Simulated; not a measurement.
# PbIBr: the cost of one run

Program: an electronic-structure code. Level of theory: DFT PBE, scalar-relativistic, plane waves, PAW. These are calculated values, not measurements.

### 1 The starting structure

Symmetry: Pnma, No. 62, orthorhombic system. Conventional cell: a = 8.957 Å, b = 4.518 Å, c = 10.880 Å, α = 90.00°, β = 90.00°, γ = 90.00°. Around Pb (site symmetry m) lie 3 Br at 2.97 to 3.16 Å and 2 I at 3.21 Å. I (site symmetry m) has 2 Pb at 3.21 Å in its first shell of neighbours. Br (site symmetry m) has 3 Pb at 2.97 to 3.16 Å in its first shell of neighbours.

As a file:

```
CELL_PARAMETERS angstrom
8.95723 0.00000 0.00000
0.00000 4.51839 0.00000
0.00000 0.00000 10.87950
ATOMIC_POSITIONS crystal
Pb 0.14914 0.75000 0.84587
Pb 0.85086 0.25000 0.15413
Pb 0.35086 0.25000 0.34587
Pb 0.64914 0.75000 0.65413
I 0.99858 0.25000 0.67616
I 0.50142 0.75000 0.17616
I 0.00142 0.75000 0.32384
I 0.49858 0.25000 0.82384
Br 0.34313 0.75000 0.54951
Br 0.65687 0.25000 0.45049
Br 0.84313 0.75000 0.95049
Br 0.15687 0.25000 0.04951
```

(A quick probe on a coarse mesh, which set the mesh and smearing, is not shown.)

### 3 The relaxation

input.yaml reads:

```yaml
crystal:
  lattice:
    - [8.957231, 0.0, 0.0]
    - [0.0, 4.518389, 0.0]
    - [0.0, 0.0, 10.879502]
  atoms:
    - { symbol: Pb, position: [0.149137, 0.75, 0.845868] }
    - { symbol: Pb, position: [0.850863, 0.25, 0.154132] }
    - { symbol: Pb, position: [0.350863, 0.25, 0.345868] }
    - { symbol: Pb, position: [0.649137, 0.75, 0.654132] }
    - { symbol: I, position: [0.998576, 0.25, 0.676162] }
    - { symbol: I, position: [0.501424, 0.75, 0.176162] }
    - { symbol: I, position: [0.001424, 0.75, 0.323838] }
    - { symbol: I, position: [0.498576, 0.25, 0.823838] }
    - { symbol: Br, position: [0.343127, 0.75, 0.549505] }
    - { symbol: Br, position: [0.656873, 0.25, 0.450495] }
    - { symbol: Br, position: [0.843127, 0.75, 0.950495] }
    - { symbol: Br, position: [0.156873, 0.25, 0.049505] }
basis:
  ecutwfc: 420
kpoints:
  mp_grid: { grid: [4, 6, 2] }
hamiltonian:
  xc: pbe
scf:
  occupations: { method: gaussian, width: 0.02 }
output:
  forces: true
  stress: true
  eigenvalues: true
  write_density: true
  write_potential: true
  elf: true
  volumetric_format: npy
relax:
  adjacent_minimum: "off"
  f_tol: 0.01
  max_steps: 80
  cell: { stress_tol: 0.05 }
```

On the command line:

```sh
> dft run input.yaml --threads 1 --pin off --max-ram 2560MiB --backend cpu --events-out ev --progress --plain --runs-dir out
```

Q: Estimate wall time and peak memory on 1 thread of Arm Neoverse V2, shared host.

About 36 min, with a peak of 1.2 GiB.
